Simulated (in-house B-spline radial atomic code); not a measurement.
# Cs¹⁶⁺: excited configurations in jj coupling

Wanted: excitation energies of Cs¹⁶⁺ as differences of total energies (ΔSCF).

Program: in-house B-spline radial atomic code version 1. Level of theory: Dirac-Hartree-Fock, average of configuration, Fermi nucleus, basis-set limit. These are calculated values, not measurements, unless marked.

## Step 1: The atom as given

```
element       : caesium (Z = 55)
charge        : +16
electrons     : 39
configuration : 1s2 2s2 2p6 3s2 3p6 3d10 4s2 4p6 4d-3
Hamiltonian   : Dirac-Coulomb
nucleus       : Fermi, rms radius 4.804 fm
```

In configurations, a minus sign after the shell means j = l − 1/2 and a plus sign j = l + 1/2; the count of electrons follows.

Settings of the run:

```ini
Z = 55
electrons = 39.0
configuration = 1s2 2s2 2p6 3s2 3p6 3d10 4s2 4p6 4d-3
hamiltonian = dirac
method = hf
spin_polarised = False
nucleus = fermi
rms_radius = 4.8041
mass_number = 133
atomic_mass = 132.905451958
speed_of_light = 137.035999084
```

The reference is known from an earlier run: -7691.797802 hartree in all. Up to eight levels, counted from the top:

```csv
orbital,occupation,energy (eV),<r> (bohr)
3p1/2,2,-1462.30,0.2862
3p3/2,4,-1391.38,0.2972
3d3/2,4,-1133.83,0.2685
3d5/2,6,-1116.25,0.2724
4s1/2,2,-581.25,0.6590
4p1/2,2,-525.34,0.6732
4p3/2,4,-501.11,0.6935
4d3/2,3,-413.55,0.7202
```

## Step 2: Run with 1s2 2s2 2p6 3s2 3p6 3d-3 3d+6 4s2 4p6 4d-3 6p-1

Changes to the settings of step 1:

```diff
@@ -2,3 +2,3 @@
 electrons = 39.0
-configuration = 1s2 2s2 2p6 3s2 3p6 3d10 4s2 4p6 4d-3
+configuration = 1s2 2s2 2p6 3s2 3p6 3d-3 3d+6 4s2 4p6 4d-3 6p-1
 hamiltonian = dirac
```

From the run's result record (rounded, not every field):

```text
{
  "status": "converged",
  "iterations": 13,
  "energy [hartree]": {"total": -7656.63946536, "kinetic": 8162.79507377, "nuclear": -18030.4081205, "coulomb": 2381.95370439, "exact_exchange": -170.980123057},
  "breit [hartree]": {"gaunt": 6.811362, "retardation": -0.7035963, "frequency_dependence": -0.07183829},
  "qed [hartree]": {"self_energy": 4.694324, "uehling": -0.6607949, "wichmann_kroll": 0.01614413},
  "recoil [hartree]": 0.02139052,
  "total_with_corrections [hartree]": -7646.5324744,
  "orbitals [hartree, bohr; first row names the columns]": [
    ["name", "occ", "eps", "<r>"],
    ["1s1/2", 2.0, -1346.5253, 0.026105],
    ["2s1/2", 2.0, -228.92029, 0.11143],
    ["2p1/2", 2.0, -215.79457, 0.093988],
    ["2p3/2", 4.0, -202.82687, 0.099846],
    ["3s1/2", 2.0, -61.089748, 0.29409],
    ["3p1/2", 2.0, -55.489951, 0.28424],
    ["3p3/2", 4.0, -53.02673, 0.29488],
    ["3d3/2", 3.0, -41.738321, 0.25387],
    ["3d5/2", 6.0, -43.089649, 0.26914],
    ["4s1/2", 2.0, -22.32409, 0.64773],
    ["4p1/2", 2.0, -20.250189, 0.65958],
    ["4p3/2", 4.0, -19.327646, 0.67945],
    ["4d3/2", 3.0, -18.099755, 0.71083],
    ["6p1/2", 1.0, -6.1004695, 2.0595]
  ],
  "sum_r [bohr^k]": {"-1": 327.8306, "1": 15.09947, "2": 12.05351},
  "energy_minus_base [hartree]": 35.1583369,
  "energy_minus_base_with_corrections [hartree]": 35.1340804
}
```

Run time: 1.8 s. Hardware: 1 thread, shared host.

energy_minus_base is the energy less that of the reference run.

## Step 3: Configuration 1s2 2s2 2p6 3s2 3p6 3d-4 3d+5 4s2 4p6 4d-1 4d+2 8s1

Changes to the settings of step 2:

```diff
@@ -2,3 +2,3 @@
 electrons = 39.0
-configuration = 1s2 2s2 2p6 3s2 3p6 3d-3 3d+6 4s2 4p6 4d-3 6p-1
+configuration = 1s2 2s2 2p6 3s2 3p6 3d-4 3d+5 4s2 4p6 4d-1 4d+2 8s1
 hamiltonian = dirac
```

Result record:

```text
{
  "status": "converged",
  "iterations": 8,
  "energy [hartree]": {"total": -7653.96174493, "kinetic": 8160.55278926, "nuclear": -18015.3111714, "coulomb": 2370.79091159, "exact_exchange": -169.994274364},
  "breit [hartree]": {"gaunt": 6.815762, "retardation": -0.7032489, "frequency_dependence": -0.07172522},
  "qed [hartree]": {"self_energy": 4.694226, "uehling": -0.6608838, "wichmann_kroll": 0.01614623},
  "recoil [hartree]": 0.02138539,
  "total_with_corrections [hartree]": -7643.85008284,
  "orbitals [hartree, bohr; first row names the columns]": [
    ["name", "occ", "eps", "<r>"],
    ["1s1/2", 2.0, -1346.802, 0.026105],
    ["2s1/2", 2.0, -229.19171, 0.11143],
    ["2p1/2", 2.0, -216.1358, 0.094035],
    ["2p3/2", 4.0, -203.05672, 0.099821],
    ["3s1/2", 2.0, -61.368949, 0.29407],
    ["3p1/2", 2.0, -55.96164, 0.28393],
    ["3p3/2", 4.0, -53.212209, 0.29508],
    ["3d3/2", 4.0, -43.959056, 0.26558],
    ["3d5/2", 5.0, -43.392184, 0.26879],
    ["4s1/2", 2.0, -22.582849, 0.64721],
    ["4p1/2", 2.0, -20.303734, 0.65947],
    ["4p3/2", 4.0, -19.680498, 0.67856],
    ["4d3/2", 1.0, -16.324694, 0.6984],
    ["4d5/2", 2.0, -16.181951, 0.70576],
    ["8s1/2", 1.0, -3.1882741, 4.014]
  ],
  "sum_r [bohr^k]": {"-1": 327.5561, "1": 17.05652, "2": 25.25656},
  "energy_minus_base [hartree]": 37.8360573,
  "energy_minus_base_with_corrections [hartree]": 37.8164719
}
```

It took 1.4 s on 1 thread, shared host.

## Step 4: Configuration 1s2 2s2 2p6 3s2 3p6 3d-4 3d+5 4s2 4p6 4d-1 4d+2 8g-1

Changes to the settings of step 3:

```diff
@@ -2,3 +2,3 @@
 electrons = 39.0
-configuration = 1s2 2s2 2p6 3s2 3p6 3d-4 3d+5 4s2 4p6 4d-1 4d+2 8s1
+configuration = 1s2 2s2 2p6 3s2 3p6 3d-4 3d+5 4s2 4p6 4d-1 4d+2 8g-1
 hamiltonian = dirac
```

Result record:

```text
{
  "status": "converged",
  "iterations": 8,
  "energy [hartree]": {"total": -7653.08572938, "kinetic": 8159.57025414, "nuclear": -18011.732561, "coulomb": 2369.05026872, "exact_exchange": -169.973691212},
  "breit [hartree]": {"gaunt": 6.81489, "retardation": -0.7031424, "frequency_dependence": -0.07173432},
  "qed [hartree]": {"self_energy": 4.693537, "uehling": -0.660794, "wichmann_kroll": 0.01614407},
  "recoil [hartree]": 0.02138345,
  "total_with_corrections [hartree]": -7642.97544624,
  "orbitals [hartree, bohr; first row names the columns]": [
    ["name", "occ", "eps", "<r>"],
    ["1s1/2", 2.0, -1346.8597, 0.026105],
    ["2s1/2", 2.0, -229.243, 0.11143],
    ["2p1/2", 2.0, -216.18895, 0.094034],
    ["2p3/2", 4.0, -203.10955, 0.09982],
    ["3s1/2", 2.0, -61.412753, 0.29406],
    ["3p1/2", 2.0, -56.007086, 0.28391],
    ["3p3/2", 4.0, -53.257244, 0.29506],
    ["3d3/2", 4.0, -44.005563, 0.26556],
    ["3d5/2", 5.0, -43.438486, 0.26877],
    ["4s1/2", 2.0, -22.618574, 0.64725],
    ["4p1/2", 2.0, -20.341598, 0.65943],
    ["4p3/2", 4.0, -19.717443, 0.67851],
    ["4d3/2", 1.0, -16.363555, 0.69834],
    ["4d5/2", 2.0, -16.219175, 0.70568],
    ["8g7/2", 1.0, -2.3122356, 4.904]
  ],
  "sum_r [bohr^k]": {"-1": 327.4911, "1": 17.94576, "2": 34.60891},
  "energy_minus_base [hartree]": 38.7120729,
  "energy_minus_base_with_corrections [hartree]": 38.6911085
}
```

Wall time 1.6 s (1 thread, shared host).

## Step 5: Configuration 1s2 2s2 2p6 3s2 3p6 3d10 4s2 4p6 4d-1 4d+1 8s1

Changes to the settings of step 4:

```diff
@@ -2,3 +2,3 @@
 electrons = 39.0
-configuration = 1s2 2s2 2p6 3s2 3p6 3d-4 3d+5 4s2 4p6 4d-1 4d+2 8g-1
+configuration = 1s2 2s2 2p6 3s2 3p6 3d10 4s2 4p6 4d-1 4d+1 8s1
 hamiltonian = dirac
```

Result record:

```text
{
  "status": "converged",
  "iterations": 9,
  "energy [hartree]": {"total": -7679.67817733, "kinetic": 8185.32925476, "nuclear": -18104.9831565, "coulomb": 2414.08805424, "exact_exchange": -174.112329842},
  "breit [hartree]": {"gaunt": 6.832912, "retardation": -0.7051914, "frequency_dependence": -0.0716201},
  "qed [hartree]": {"self_energy": 4.691857, "uehling": -0.6605563, "wichmann_kroll": 0.0161382},
  "recoil [hartree]": 0.02137668,
  "total_with_corrections [hartree]": -7669.55326149,
  "orbitals [hartree, bohr; first row names the columns]": [
    ["name", "occ", "eps", "<r>"],
    ["1s1/2", 2.0, -1345.1241, 0.026104],
    ["2s1/2", 2.0, -227.52075, 0.11149],
    ["2p1/2", 2.0, -214.41451, 0.094065],
    ["2p3/2", 4.0, -201.40471, 0.099895],
    ["3s1/2", 2.0, -60.32496, 0.29562],
    ["3p1/2", 2.0, -54.830784, 0.28581],
    ["3p3/2", 4.0, -52.239343, 0.29693],
    ["3d3/2", 4.0, -42.720194, 0.26831],
    ["3d5/2", 6.0, -42.164354, 0.27188],
    ["4s1/2", 2.0, -22.228174, 0.65402],
    ["4p1/2", 2.0, -19.981452, 0.66756],
    ["4p3/2", 4.0, -19.323738, 0.68686],
    ["4d3/2", 1.0, -16.030704, 0.71018],
    ["4d5/2", 1.0, -15.908948, 0.71629],
    ["8s1/2", 1.0, -3.1752872, 4.0299]
  ],
  "sum_r [bohr^k]": {"-1": 329.1865, "1": 16.76501, "2": 25.07728},
  "energy_minus_base [hartree]": 12.1196249,
  "energy_minus_base_with_corrections [hartree]": 12.1132933
}
```

Run time: 1.5 s. Hardware: 1 thread, shared host.

## Step 6: Run with 1s2 2s2 2p6 3s2 3p6 3d10 4s2 4p-2 4p+3 4d-2 4d+1 7p-1

Changes to the settings of step 5:

```diff
@@ -2,3 +2,3 @@
 electrons = 39.0
-configuration = 1s2 2s2 2p6 3s2 3p6 3d10 4s2 4p6 4d-1 4d+1 8s1
+configuration = 1s2 2s2 2p6 3s2 3p6 3d10 4s2 4p-2 4p+3 4d-2 4d+1 7p-1
 hamiltonian = dirac
```

Result record:

```text
{
  "status": "converged",
  "iterations": 8,
  "energy [hartree]": {"total": -7677.38387118, "kinetic": 8182.96357069, "nuclear": -18103.0462355, "coulomb": 2415.76930853, "exact_exchange": -173.070514947},
  "breit [hartree]": {"gaunt": 6.826014, "retardation": -0.7034844, "frequency_dependence": -0.07093976},
  "qed [hartree]": {"self_energy": 4.689807, "uehling": -0.6604773, "wichmann_kroll": 0.01613619},
  "recoil [hartree]": 0.02135598,
  "total_with_corrections [hartree]": -7667.26545948,
  "orbitals [hartree, bohr; first row names the columns]": [
    ["name", "occ", "eps", "<r>"],
    ["1s1/2", 2.0, -1345.1259, 0.026103],
    ["2s1/2", 2.0, -227.44523, 0.11148],
    ["2p1/2", 2.0, -214.37403, 0.094063],
    ["2p3/2", 4.0, -201.31886, 0.0999],
    ["3s1/2", 2.0, -60.244859, 0.29568],
    ["3p1/2", 2.0, -54.769568, 0.28585],
    ["3p3/2", 4.0, -52.143198, 0.29744],
    ["3d3/2", 4.0, -42.678825, 0.26825],
    ["3d5/2", 6.0, -42.079788, 0.27192],
    ["4s1/2", 2.0, -22.071968, 0.65419],
    ["4p1/2", 2.0, -19.988554, 0.66716],
    ["4p3/2", 3.0, -19.255822, 0.68634],
    ["4d3/2", 2.0, -15.954498, 0.71009],
    ["4d5/2", 1.0, -15.766556, 0.71692],
    ["7p1/2", 1.0, -4.1596108, 3.0287]
  ],
  "sum_r [bohr^k]": {"-1": 329.1513, "1": 15.78771, "2": 17.27954},
  "energy_minus_base [hartree]": 14.4139311,
  "energy_minus_base_with_corrections [hartree]": 14.4010953
}
```

It took 1.4 s on 1 thread, shared host.

## Step 7: Configuration 1s2 2s2 2p6 3s2 3p6 3d10 4s2 4p6 4d-2 4d+1

Changes to the settings of step 6:

```diff
@@ -2,3 +2,3 @@
 electrons = 39.0
-configuration = 1s2 2s2 2p6 3s2 3p6 3d10 4s2 4p-2 4p+3 4d-2 4d+1 7p-1
+configuration = 1s2 2s2 2p6 3s2 3p6 3d10 4s2 4p6 4d-2 4d+1
 hamiltonian = dirac
```

Result record:

```text
{
  "status": "converged",
  "iterations": 9,
  "energy [hartree]": {"total": -7691.65908348, "kinetic": 8197.1873932, "nuclear": -18168.7346395, "coulomb": 2455.21689783, "exact_exchange": -175.328735045},
  "breit [hartree]": {"gaunt": 6.838138, "retardation": -0.7059294, "frequency_dependence": -0.07152196},
  "qed [hartree]": {"self_energy": 4.690057, "uehling": -0.6603593, "wichmann_kroll": 0.01613342},
  "recoil [hartree]": 0.02137708,
  "total_with_corrections [hartree]": -7681.53118812,
  "orbitals [hartree, bohr; first row names the columns]": [
    ["name", "occ", "eps", "<r>"],
    ["1s1/2", 2.0, -1343.9421, 0.026104],
    ["2s1/2", 2.0, -226.33565, 0.1115],
    ["2p1/2", 2.0, -213.24252, 0.094079],
    ["2p3/2", 4.0, -200.21131, 0.099905],
    ["3s1/2", 2.0, -59.231097, 0.29589],
    ["3p1/2", 2.0, -53.73954, 0.28614],
    ["3p3/2", 4.0, -51.146091, 0.29727],
    ["3d3/2", 4.0, -41.642367, 0.26863],
    ["3d5/2", 6.0, -41.053899, 0.27232],
    ["4s1/2", 2.0, -21.365681, 0.65889],
    ["4p1/2", 2.0, -19.20774, 0.67329],
    ["4p3/2", 4.0, -18.470863, 0.69328],
    ["4d3/2", 2.0, -15.189164, 0.72013],
    ["4d5/2", 1.0, -15.058083, 0.72662]
  ],
  "sum_r [bohr^k]": {"-1": 330.3456, "1": 13.52895, "2": 7.716188},
  "energy_minus_base [hartree]": 0.138718769,
  "energy_minus_base_with_corrections [hartree]": 0.135366631
}
```

Wall time 1 s (1 thread, shared host).

## Step 8: Run with 1s2 2s2 2p6 3s2 3p6 3d10 4s2 4p6 4d+3

Changes to the settings of step 7:

```diff
@@ -2,3 +2,3 @@
 electrons = 39.0
-configuration = 1s2 2s2 2p6 3s2 3p6 3d10 4s2 4p6 4d-2 4d+1
+configuration = 1s2 2s2 2p6 3s2 3p6 3d10 4s2 4p6 4d+3
 hamiltonian = dirac
```

Result record:

```text
{
  "status": "converged",
  "iterations": 8,
  "energy [hartree]": {"total": -7691.4446504, "kinetic": 8196.52475148, "nuclear": -18167.2013537, "coulomb": 2454.89126694, "exact_exchange": -175.659315114},
  "breit [hartree]": {"gaunt": 6.831945, "retardation": -0.7059299, "frequency_dependence": -0.07163961},
  "qed [hartree]": {"self_energy": 4.690734, "uehling": -0.6603644, "wichmann_kroll": 0.01613354},
  "recoil [hartree]": 0.02137689,
  "total_with_corrections [hartree]": -7681.32239465,
  "orbitals [hartree, bohr; first row names the columns]": [
    ["name", "occ", "eps", "<r>"],
    ["1s1/2", 2.0, -1343.9705, 0.026104],
    ["2s1/2", 2.0, -226.35927, 0.11149],
    ["2p1/2", 2.0, -213.21769, 0.094063],
    ["2p3/2", 4.0, -200.26261, 0.099911],
    ["3s1/2", 2.0, -59.248228, 0.29588],
    ["3p1/2", 2.0, -53.739898, 0.28605],
    ["3p3/2", 4.0, -51.171639, 0.29732],
    ["3d3/2", 4.0, -41.590347, 0.26882],
    ["3d5/2", 6.0, -41.116975, 0.27217],
    ["4s1/2", 2.0, -21.374914, 0.65877],
    ["4p1/2", 2.0, -19.010529, 0.67353],
    ["4p3/2", 4.0, -18.580875, 0.69276],
    ["4d5/2", 3.0, -15.082281, 0.72618]
  ],
  "sum_r [bohr^k]": {"-1": 330.3178, "1": 13.53855, "2": 7.731921},
  "energy_minus_base [hartree]": 0.353151844,
  "energy_minus_base_with_corrections [hartree]": 0.344160103
}
```

It took 0.84 s on 1 thread, shared host.

## Step 9: The excitation energies

| net move | configuration | energy above the reference (eV) | with Breit, QED, recoil (eV) | largest <r> (bohr) |
| --- | --- | --- | --- | --- |
| 4d3/2 → 4d5/2 | 1s2 2s2 2p6 3s2 3p6 3d10 4s2 4p6 4d-2 4d+1 | 3.775 | 3.684 | 0.727 |
| 3×4d3/2 → 3×4d5/2 | 1s2 2s2 2p6 3s2 3p6 3d10 4s2 4p6 4d+3 | 9.610 | 9.365 | 0.726 |
| 2×4d3/2 → 4d5/2, 8s | 1s2 2s2 2p6 3s2 3p6 3d10 4s2 4p6 4d-1 4d+1 8s1 | 329.79 | 329.62 | 4.03 |
| 4d3/2, 4p3/2 → 4d5/2, 7p1/2 | 1s2 2s2 2p6 3s2 3p6 3d10 4s2 4p-2 4p+3 4d-2 4d+1 7p-1 | 392.22 | 391.87 | 3.03 |
| 3d3/2 → 6p1/2 | 1s2 2s2 2p6 3s2 3p6 3d-3 3d+6 4s2 4p6 4d-3 6p-1 | 956.71 | 956.05 | 2.06 |
| 3d5/2, 2×4d3/2 → 2×4d5/2, 8s | 1s2 2s2 2p6 3s2 3p6 3d-4 3d+5 4s2 4p6 4d-1 4d+2 8s1 | 1029.57 | 1029.04 | 4.01 |
| 3d5/2, 2×4d3/2 → 2×4d5/2, 8g7/2 | 1s2 2s2 2p6 3s2 3p6 3d-4 3d+5 4s2 4p6 4d-1 4d+2 8g-1 | 1053.41 | 1052.84 | 4.90 |

What this shows: At the bottom stands 4d3/2 → 4d5/2 (3.775 eV), at the top 3d5/2, 2×4d3/2 → 2×4d5/2, 8g7/2 (1053.41 eV). 3 of them lie more than 2 % above the ionisation threshold that Koopmans' theorem gives (413.55 eV), where such states can decay by emitting an electron. Two partly filled shells share a symmetry and can mix in the average, which may lower the energy, for: 3d3/2 → 6p1/2; 3d5/2, 2×4d3/2 → 2×4d5/2, 8s; 3d5/2, 2×4d3/2 → 2×4d5/2, 8g7/2. These are averages over configurations, without correlation, not spectroscopic levels.
